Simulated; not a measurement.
# TmO4: from a guess to a relaxed structure, part 3 of 4

The task: take a trial cell of TmO4 to zero force and stress.

DFT PBE, scalar-relativistic, plane waves, PAW; 4f electrons in the core of a trivalent norm-conserving potential. Earlier steps stand in the parts before.

## Step 4: Full relaxation

The end of the coarse run is made exact in the group found at a tolerance of 0.06 Å and reduced to its primitive cell.

The input, input.yaml:

```yaml
crystal:
  lattice:
    - [4.3216591315, 0.0, 0.0]
    - [0.0, 4.3216591315, 0.0]
    - [0.0, 0.0, 4.3216591315]
  atoms:
    - { symbol: Tm, position: [0.0, 0.0, 0.0] }
    - { symbol: O, position: [0.5, 0.0, 0.0] }
    - { symbol: O, position: [0.0, 0.5, 0.0] }
    - { symbol: O, position: [0.0, 0.0, 0.5] }
    - { symbol: O, position: [0.5, 0.5, 0.5] }
basis:
  ecutwfc: 690
kpoints:
  mp_grid: { grid: [10, 10, 10] }
hamiltonian:
  xc: pbe
  pseudopotentials:
    kind: paw
    paw: { Tm: "pseudopotentials/pbe/nc/lanthanide_3plus/Tm.nc.paw" }
scf:
  occupations: { method: gaussian, width: 0.1 }
output:
  forces: true
  stress: true
  eigenvalues: true
relax:
  adjacent_minimum: "off"
  f_tol: 0.01
  max_steps: 80
  cell: { stress_tol: 0.05 }
```

The run is started by

```bash
> dft run input.yaml --threads 1 --pin off --max-ram 2560MiB --backend cpu --events-out ev --progress --plain --runs-dir out
```

Log:

```text
Warning: RAYON_NUM_THREADS=1 ignored (pool sized by the plan → 1); use --threads N
Tm: read from a norm-conserving record beside PAW files; such a site has no one-centre terms, and under a hybrid no exact exchange with its core (scaled_semilocal), whatever hamiltonian.pseudopotentials.frozen_core_exchange says
Engine: dft, x86_64-unknown-linux-gnu
Pseudopotentials: kind: paw
Pseudopotential: Tm, nc, valence charge 11, recommended cutoff 680.284656 eV (normal), <dir>
Pseudopotential: O, paw, valence charge 6, recommended cutoff 420 eV (normal), O.paw
Functional definition: PBE
  parameter kappa = 0.804
  parameter beta = 0.06672455060314922
  exchange = pbe_x(kappa = kappa, mu = beta*pi^2/3)
  correlation = pbe_c(beta = beta)
Crystal: 5 atoms, lattice volume = 80.714 Å³
Basis set: ecut = 690 eV, 3287 PW (Γ), exchange–correlation on 80×80×80 points (8 copies of the dense FFT grid, shifted against one another)
Bands: 23, of which v1, the nominal top of the filled ones, is band 18 counted from 1 (17 counted from 0)
Symmetry: 48 space group operations
Space group: Pm-3m (ITA 221), of the structure as read, at distance tolerance 4.3e-5 Å
k-points: 56 of 1000
Non-local potential: Tm, projectors of the file, l = 0: 2, l = 1: 2, l = 2: 2, l = 3: 1
Non-local potential: O, projectors of the file, l = 0: 2, l = 1: 2, l = 2: 1
PAW form: soft (Blöchl's): semilocal exchange-correlation on the pseudo side does not see the compensation charge
PAW one-centre angular grid: O, 110 points (default); XC on 64 Gauss nodes
Initial density: superposition of atomic densities (chi_scale 0.1, normalization cell, long waves kept (reshape's long-wave potential 0.01 eV rms))
Initial wavefunctions: pseudopotential atomic-orbital guess
Functional: x = pbe(κ = 0.804, μ = 0.2195149727645171), c = pbe(β = 0.06672455060314922)
SCF iter   1: F=—  HF=-3519.142033 eV  |F-HF|=—  |Δ(HF+E_count)|=         —  Δρ=2.57e-1  dr2=9.20e1  ethr=3.10e-3  ⟨swp⟩=5.6  Hψ=5317  notcnv=0
preconditioner: auto → Kerker (q_TF=auto, 2.374 Å⁻¹)  [metal: Δε(μ)=0.002 eV  Ē_g=10.374 eV  σ=0.100 eV  W_gap=0.01  n_scr=18 (ndim 8)  ℏωp=21.5 eV  f_vac=0.010  D(μ)=9.76/eV (n_scr^D=146)]
SCF iter   2: F=—  HF=-3527.670536 eV  |F-HF|=—  |Δ(HF+E_count)|=    8.53e0  Δρ=3.37e-1  dr2=8.92e1  ethr=3.10e-3  ⟨swp⟩=3.4  Hψ=3894  notcnv=0
SCF iter   3: F=—  HF=-3513.405586 eV  |F-HF|=—  |Δ(HF+E_count)|=    1.43e1  Δρ=2.28e-1  dr2=4.74e1  ethr=3.10e-3  ⟨swp⟩=2.3  Hψ=2810  notcnv=0  defer=14
SCF iter   4: F=—  HF=-3519.382120 eV  |F-HF|=—  |Δ(HF+E_count)|=    5.98e0  Δρ=2.77e-1  dr2=9.70e1  ethr=3.10e-3  ⟨swp⟩=3.4  Hψ=3102  notcnv=1  defer=9
SCF iter   5: F=—  HF=-3514.192226 eV  |F-HF|=—  |Δ(HF+E_count)|=    5.19e0  Δρ=2.52e-1  dr2=8.05e1  ethr=3.10e-3  ⟨swp⟩=3.0  Hψ=2675  notcnv=0
SCF iter   6: F=—  HF=-3509.512732 eV  |F-HF|=—  |Δ(HF+E_count)|=    4.68e0  Δρ=2.00e-1  dr2=4.98e1  ethr=3.10e-3  ⟨swp⟩=2.0  Hψ=2175  notcnv=0
SCF iter   7: F=—  HF=-3510.604395 eV  |F-HF|=—  |Δ(HF+E_count)|=    1.09e0  Δρ=1.73e-1  dr2=3.57e1  ethr=3.10e-3  ⟨swp⟩=2.0  Hψ=2689  notcnv=0
SCF iter   8: F=—  HF=-3508.761396 eV  |F-HF|=—  |Δ(HF+E_count)|=    1.84e0  Δρ=1.27e-1  dr2=2.02e1  ethr=3.10e-3  ⟨swp⟩=1.9  Hψ=1885  notcnv=0  defer=2
SCF iter   9: F=—  HF=-3508.095750 eV  |F-HF|=—  |Δ(HF+E_count)|=   6.66e-1  Δρ=3.01e-2  dr2=1.06e0  ethr=3.10e-3  ⟨swp⟩=1.7  Hψ=1502  notcnv=0  defer=3
SCF iter  10: F=—  HF=-3508.086886 eV  |F-HF|=—  |Δ(HF+E_count)|=   8.86e-3  Δρ=2.13e-2  dr2=5.68e-1  ethr=3.03e-3  ⟨swp⟩=1.0  Hψ=1642  notcnv=0
SCF iter  11: F=—  HF=-3508.076639 eV  |F-HF|=—  |Δ(HF+E_count)|=   1.02e-2  Δρ=4.41e-3  dr2=1.20e-2  ethr=1.62e-3  ⟨swp⟩=1.0  Hψ=1304  notcnv=0
SCF iter  12: F=—  HF=-3508.076202 eV  |F-HF|=—  |Δ(HF+E_count)|=   4.37e-4  Δρ=2.32e-3  dr2=2.38e-3  ethr=3.42e-5  ⟨swp⟩=1.0  Hψ=1288  notcnv=0
SCF iter  13: F=—  HF=-3508.076100 eV  |F-HF|=—  |Δ(HF+E_count)|=   1.02e-4  Δρ=1.60e-3  dr2=1.48e-3  ethr=6.79e-6  ⟨swp⟩=1.0  Hψ=1288  notcnv=0
SCF iter  14: F=—  HF=-3508.076041 eV  |F-HF|=—  |Δ(HF+E_count)|=   5.90e-5  Δρ=9.01e-4  dr2=9.11e-4  ethr=4.22e-6  ⟨swp⟩=1.0  Hψ=1288  notcnv=0
SCF iter  15: F=—  HF=-3508.076033 eV  |F-HF|=—  |Δ(HF+E_count)|=   7.87e-6  Δρ=7.23e-4  dr2=6.28e-4  ethr=2.60e-6  ⟨swp⟩=1.0  Hψ=1288  notcnv=0
SCF iter  16: F=—  HF=-3508.076022 eV  |F-HF|=—  |Δ(HF+E_count)|=   1.11e-5  Δρ=3.46e-4  dr2=1.48e-4  ethr=1.80e-6  ⟨swp⟩=1.0  Hψ=1288  notcnv=0
SCF iter  17: F=—  HF=-3508.076019 eV  |F-HF|=—  |Δ(HF+E_count)|=   2.89e-6  Δρ=5.00e-5  dr2=3.00e-6  ethr=4.23e-7  ⟨swp⟩=1.0  Hψ=1288  notcnv=0
SCF iter  18: F=—  HF=-3508.075931 eV  |F-HF|=—  |Δ(HF+E_count)|=   8.79e-5  Δρ=1.19e-5  dr2=1.68e-7  ethr=8.58e-9  ⟨swp⟩=2.5  Hψ=2045  notcnv=0
SCF iter  19: F=-3508.075931 eV  HF=-3508.075931 eV  |F-HF|=1.41e-9  |Δ(HF+E_count)|=   1.83e-9  Δρ=2.00e-6  dr2=3.31e-9  ethr=2.86e-10  ⟨swp⟩=3.6  Hψ=3576  notcnv=0
SCF 1 converged in 19 iterations: F = -3508.075931 eV  dr2 = 3.31e-9
relax step   1: F+E_penalty+E_count = -3508.07593093 eV  Δ(F+E_penalty+E_count) = +0.000e0 eV  max|allowed force component| = 8.993e-30 eV/Å  Δτ_max = 0.0000 Å  P = +0.503 GPa  Ω = 80.714 Å³  (19 SCF iters, dr2 threshold 1.00e-7 eV, accepted)
Crystal: 5 atoms, lattice volume = 81.204 Å³
Basis set: ecut = 690 eV, 3407 PW (Γ), exchange–correlation on 80×80×80 points (8 copies of the dense FFT grid, shifted against one another)
Initial density: handed on by an earlier stage of this run
Initial wavefunctions: those handed on with the density
iter 1 solved again at ethr=3.64e-4 eV; its pass at ethr=3.10e-3 eV (dr2=1.27e-1 eV) is discarded
SCF iter   1: F=—  HF=-3508.078717 eV  |F-HF|=—  |Δ(HF+E_count)|=         —  Δρ=9.89e-3  dr2=1.28e-1  ethr=3.64e-4  ⟨swp⟩=1.0  Hψ=6436  notcnv=0
preconditioner: auto → LDOS  [metal: Δε(μ)=0.016 eV  Ē_g=13.134 eV  σ=0.100 eV  W_gap=0.09  n_scr=18 (ndim 8)  ℏωp=23.7 eV  f_vac=0.047  D(μ)=16.21/eV (n_scr^D=304)  β→1.0]
SCF iter   2: F=—  HF=-3508.076492 eV  |F-HF|=—  |Δ(HF+E_count)|=   2.23e-3  Δρ=1.99e-3  dr2=3.64e-3  ethr=3.64e-4  ⟨swp⟩=1.0  Hψ=1288  notcnv=0
SCF iter   3: F=—  HF=-3508.076543 eV  |F-HF|=—  |Δ(HF+E_count)|=   5.13e-5  Δρ=1.07e-3  dr2=1.45e-3  ethr=1.04e-5  ⟨swp⟩=1.0  Hψ=1288  notcnv=0
SCF iter   4: F=—  HF=-3508.076532 eV  |F-HF|=—  |Δ(HF+E_count)|=   1.15e-5  Δρ=8.11e-5  dr2=7.71e-6  ethr=4.13e-6  ⟨swp⟩=1.0  Hψ=1288  notcnv=0
SCF iter   5: F=—  HF=-3508.076447 eV  |F-HF|=—  |Δ(HF+E_count)|=   8.53e-5  Δρ=1.39e-5  dr2=2.25e-7  ethr=1.43e-9  ⟨swp⟩=6.7  Hψ=6093  notcnv=0
SCF iter   6: F=-3508.076447 eV  HF=-3508.076447 eV  |F-HF|=4.34e-9  |Δ(HF+E_count)|=   1.12e-8  Δρ=2.32e-6  dr2=5.57e-9  ethr=6.43e-10  ⟨swp⟩=2.9  Hψ=3911  notcnv=0
SCF 2 converged in 6 iterations: F = -3508.076447 eV  dr2 = 5.57e-9
relax step   2: F+E_penalty+E_count = -3508.07644665 eV  Δ(F+E_penalty+E_count) = -5.157e-4 eV  max|allowed force component| = 1.241e-29 eV/Å  Δτ_max = 0.0000 Å  P = +0.077 GPa  Ω = 81.204 Å³  energy of the carried Pulay correction = -3.672e-4 eV  (6 SCF iters, dr2 threshold 5.00e-7 eV, accepted)
Crystal: 5 atoms, lattice volume = 81.293 Å³
iter 1 solved again at ethr=1.20e-5 eV; its pass at ethr=3.10e-3 eV (dr2=4.21e-3 eV) is discarded
SCF iter   1: F=—  HF=-3508.076563 eV  |F-HF|=—  |Δ(HF+E_count)|=         —  Δρ=1.80e-3  dr2=4.22e-3  ethr=1.20e-5  ⟨swp⟩=1.0  Hψ=6160  notcnv=0
preconditioner: auto → LDOS  [metal: Δε(μ)=0.009 eV  Ē_g=13.124 eV  σ=0.100 eV  W_gap=0.05  n_scr=18 (ndim 8)  ℏωp=23.7 eV  f_vac=0.045  D(μ)=16.12/eV (n_scr^D=304)  β→1.0]
SCF iter   2: F=—  HF=-3508.076490 eV  |F-HF|=—  |Δ(HF+E_count)|=   7.30e-5  Δρ=3.51e-4  dr2=1.11e-4  ethr=1.20e-5  ⟨swp⟩=1.0  Hψ=1288  notcnv=0
SCF iter   3: F=—  HF=-3508.076492 eV  |F-HF|=—  |Δ(HF+E_count)|=   2.32e-6  Δρ=1.85e-4  dr2=4.08e-5  ethr=3.16e-7  ⟨swp⟩=1.0  Hψ=1288  notcnv=0
SCF iter   4: F=—  HF=-3508.076403 eV  |F-HF|=—  |Δ(HF+E_count)|=   8.98e-5  Δρ=9.89e-6  dr2=7.65e-8  ethr=1.16e-7  ⟨swp⟩=1.0  Hψ=1288  notcnv=0
SCF iter   5: F=—  HF=-3508.076401 eV  |F-HF|=—  |Δ(HF+E_count)|=   1.19e-6  Δρ=5.36e-6  dr2=1.39e-8  ethr=4.24e-11  ⟨swp⟩=4.9  Hψ=4922  notcnv=0
SCF iter   6: F=-3508.076401 eV  HF=-3508.076401 eV  |F-HF|=2.09e-11  |Δ(HF+E_count)|=  1.80e-10  Δρ=4.13e-7  dr2=1.40e-10  ethr=3.99e-11  ⟨swp⟩=3.0  Hψ=4014  notcnv=0
SCF 3 converged in 6 iterations: F = -3508.076401 eV  dr2 = 1.40e-10
relax step   3: F+E_penalty+E_count = -3508.07640140 eV  Δ(F+E_penalty+E_count) = +4.525e-5 eV  max|allowed force component| = 4.329e-30 eV/Å  Δτ_max = 0.0000 Å  P = +0.000 GPa  Ω = 81.293 Å³  energy of the carried Pulay correction = -4.339e-4 eV  (6 SCF iters, dr2 threshold 1.48e-8 eV, accepted)
Initial wavefunctions: pseudopotential atomic-orbital guess (no wavefunctions were taken with the density)
iter 1 solved again at ethr=9.36e-7 eV; its pass at ethr=3.10e-3 eV (dr2=3.28e-4 eV) is discarded
SCF iter   1: F=—  HF=-3508.076685 eV  |F-HF|=—  |Δ(HF+E_count)|=         —  Δρ=7.77e-5  dr2=1.38e-7  ethr=9.36e-7  ⟨swp⟩=3.0  Hψ=8118  notcnv=0
eigensolver tolerance schedule: the retry pair's looser diagonalisation over-reported the residual by 2368.07 of it (diagonalisation noise at 2.51 of the residual, at the tolerance the schedule requests for it); recorded, not acted on — ethr = c·dr2/N_el stays at c = 1.0e-1
preconditioner: auto → LDOS  [metal: Δε(μ)=0.006 eV  Ē_g=13.124 eV  σ=0.100 eV  W_gap=0.03  n_scr=18 (ndim 8)  ℏωp=23.7 eV  f_vac=0.045  D(μ)=16.08/eV (n_scr^D=304)  β→1.0]
SCF iter   2: F=—  HF=-3508.076846 eV  |F-HF|=—  |Δ(HF+E_count)|=   1.61e-4  Δρ=1.02e-5  dr2=2.64e-8  ethr=3.95e-10  ⟨swp⟩=2.9  Hψ=2568  notcnv=0
SCF iter   3: F=—  HF=-3508.076846 eV  |F-HF|=—  |Δ(HF+E_count)|=   2.86e-8  Δρ=6.72e-6  dr2=4.16e-8  ethr=7.55e-11  ⟨swp⟩=2.3  Hψ=2000  notcnv=0
SCF iter   4: F=—  HF=-3508.076846 eV  |F-HF|=—  |Δ(HF+E_count)|=   8.69e-8  Δρ=3.05e-6  dr2=6.81e-9  ethr=7.55e-11  ⟨swp⟩=1.0  Hψ=1288  notcnv=0
SCF iter   5: F=-3508.076846 eV  HF=-3508.076846 eV  |F-HF|=3.82e-11  |Δ(HF+E_count)|=   1.21e-7  Δρ=2.65e-7  dr2=1.46e-11  ethr=1.00e-12  ⟨swp⟩=4.1  Hψ=5347  notcnv=0
SCF 4 converged in 5 iterations: F = -3508.076846 eV  dr2 = 1.46e-11
relax step   4: F+E_penalty+E_count = -3508.07684641 eV  Δ(F+E_penalty+E_count) = -4.450e-4 eV  max|allowed force component| = 4.049e-30 eV/Å  Δτ_max = 0.0000 Å  P = +0.009 GPa  Ω = 81.293 Å³  stress off target by 9.41e-3 GPa  SCF on the basis re-selected at this cell (its energy is not comparable with the rows above)  (5 SCF iters)
basis re-selected at this cell: Δ(F+E_penalty+E_count) = -4.450e-4 eV, ΔP = +0.009 GPa vs the last step (what re-selecting the basis moved, of the pressure what is left beyond the Pulay correction that the steps carried, after the strain that the cell walked since its last selection, with what the two solves' SCF thresholds leave and, on support functions, any second-order correction that the steps lacked; it is no measure of the basis error at this ecutwfc). This SCF's stress stands 9.41e-3 GPa from its target on what of the cell is left free (relax.cell.stress_tol is 5.00e-2 GPa) and its largest allowed force component is 4.05e-30 eV/Å (relax.f_tol is 1.00e-2 eV/Å): within both
SCF converged after 5 iterations
Free energy (F): -3508.076846 eV
Harris-Foulkes:  -3508.076846 eV  (|F-HF|=3.82e-11)
Internal energy: -3507.996418 eV  (E = F + TS)
E sigma→0 (E₀):  -3508.036632 eV
Entropy (-TS):   -0.080428 eV (-16.086 meV/atom)
Fermi energy:    1.418383 eV
--- Per-component energies (eV) ---
  E_band       = -315.897018
  E_kinetic    = 988.998094
  E_local      = -2304.600630  (includes V_loc(G=0)·N_el)
  E_nonlocal   = 178.838399
  E_hartree    = 765.955215
  E_xc         = -603.007063
  E_vxc        = -574.468334  (∫ρ·V_xc dr)
  E_paw        = -627.212575  (= ΣΔE_a)
  E_vpaw       = -136.575991  (= ΣTr[D̂ρ^β])
  E_aug_tail   = 0.000996  (compensation charges beyond the density's cutoff)
  E_ewald      = -1906.968857
  E_smearing   = -0.080428  (= −TS)
  E_closure    = -0.000000  (closes the sum)
  Σ components = -3508.076846   (vs F -3508.076846, Δ=0.00e0)
--- Forces (eV/Å), atoms counted from 1 ---
  atom   1  Tm     0.00000000    -0.00000000    -0.00000000
  atom   2  O      0.00000000     0.00000000     0.00000000
  atom   3  O      0.00000000    -0.00000000    -0.00000000
  atom   4  O      0.00000000    -0.00000000    -0.00000000
  atom   5  O      0.00000000     0.00000000     0.00000000
  max |Σ_I F_I| component: 8.78e-30 eV/Å
--- Stress (GPa, compression-positive) ---
        0.009408      -0.000000      -0.000000
       -0.000000       0.009408       0.000000
       -0.000000       0.000000       0.009408
  P = ⅓ Tr σ = 0.0094 GPa (0.094 kbar)
--- Band table (eV; the first three rows and the last of 56) ---
  k-point 0: bands = ["-46.6531", "-19.7417", "-19.7417", "-19.7417", "-14.6792", "-14.2226", "-14.2226", "-13.7760", "0.0670", "0.0670", "0.0670", "1.1286", "1.1286", "1.1286", "1.3623", "1.3623", "1.3623", "1.7487", "1.7487", "1.7487", "8.9870", "8.9870", "8.9870"]
  k-point 1: bands = ["-46.6530", "-19.7865", "-19.7409", "-19.7409", "-14.6391", "-14.2220", "-14.1540", "-13.7766", "0.0661", "0.0780", "0.0780", "1.0967", "1.0967", "1.1154", "1.1674", "1.3564", "1.3564", "1.6535", "1.7277", "1.7277", "8.9983", "9.1150", "9.1150"]
  k-point 2: bands = ["-46.6526", "-19.8985", "-19.7393", "-19.7393", "-14.5626", "-14.2203", "-13.9899", "-13.7342", "-0.0007", "0.1071", "0.1071", "0.6987", "1.0089", "1.0089", "1.0812", "1.3510", "1.3510", "1.4687", "1.6708", "1.6708", "9.0281", "9.4557", "9.4557"]
  k-point 55: bands = ["-46.6489", "-20.1439", "-20.1439", "-20.1439", "-13.9220", "-13.1598", "-13.1598", "-13.1598", "-1.1889", "-0.9721", "-0.9721", "-0.9686", "-0.9686", "-0.9686", "1.5062", "1.5062", "1.5062", "1.6980", "1.6980", "1.6980", "11.6445", "11.6445", "11.6445"]
--- Relaxed structure (3 steps of the walk, 3 accepted, 1 SCFs on fresh bases) ---
  F+E_penalty+E_count = -3508.07684641 eV   max|allowed force component| = 4.049e-30 eV/Å   (the final SCF, on the basis selected at the relaxed cell)
  cell:  # Å, volume = 81.2932 Å³
    - [4.3319623613652665, -2.5679065925163143e-34, -1.925929944387236e-34]
    - [-2.5679065925163143e-34, 4.3319623613652665, 0.0]
    - [-1.925929944387236e-34, 0.0, 4.3319623613652665]
  atoms:
    - { symbol: Tm, position: [-5.0135170810613955e-36, 1.2707873156906858e-36, 7.195325440370055e-37] }
    - { symbol: O, position: [0.5, 2.4313236770500818e-36, -3.4816090857006557e-38] }
    - { symbol: O, position: [-7.682750712221901e-36, 0.5, -3.4816090846874117e-38] }
    - { symbol: O, position: [-6.986428895396726e-36, 1.4158543608526407e-36, 0.5] }
    - { symbol: O, position: [0.5, 0.5, 0.5] }
```

It took 70 s on 1 thread of Intel Xeon at 2.70GHz, shared host; peak memory 0.49 GiB.

Relaxation path:

```csv
step,E - E(step 1) (eV/cell),largest force component (eV/Å),pressure (GPa),volume (Å³)
1,0.0000,0.0000,0.50,80.71
2,-0.0005,0.0000,0.08,81.20
3,-0.0005,0.0000,0.00,81.29
4,-0.0009,0.0000,0.01,81.29
```

Step 1 is the start. Step 4 repeats the geometry before it on a plane-wave basis chosen anew for that cell, so its energy need not be comparable with the rows above.

|  | before | after | change |
| --- | --- | --- | --- |
| a (Å) | 4.322 | 4.332 | +0.2 % |
| b (Å) | 4.322 | 4.332 | +0.2 % |
| c (Å) | 4.322 | 4.332 | +0.2 % |
| volume (Å³/atom) | 16.14 | 16.26 | +0.7 % |
| shortest distance (Å) | 2.161 | 2.166 | +0.2 % |
| space group (0.01 Å) | Pm-3m | Pm-3m | same |

The run keeps the 48 symmetry operations of the start, so it could not have lowered the symmetry.

[end of part 3 of 4]
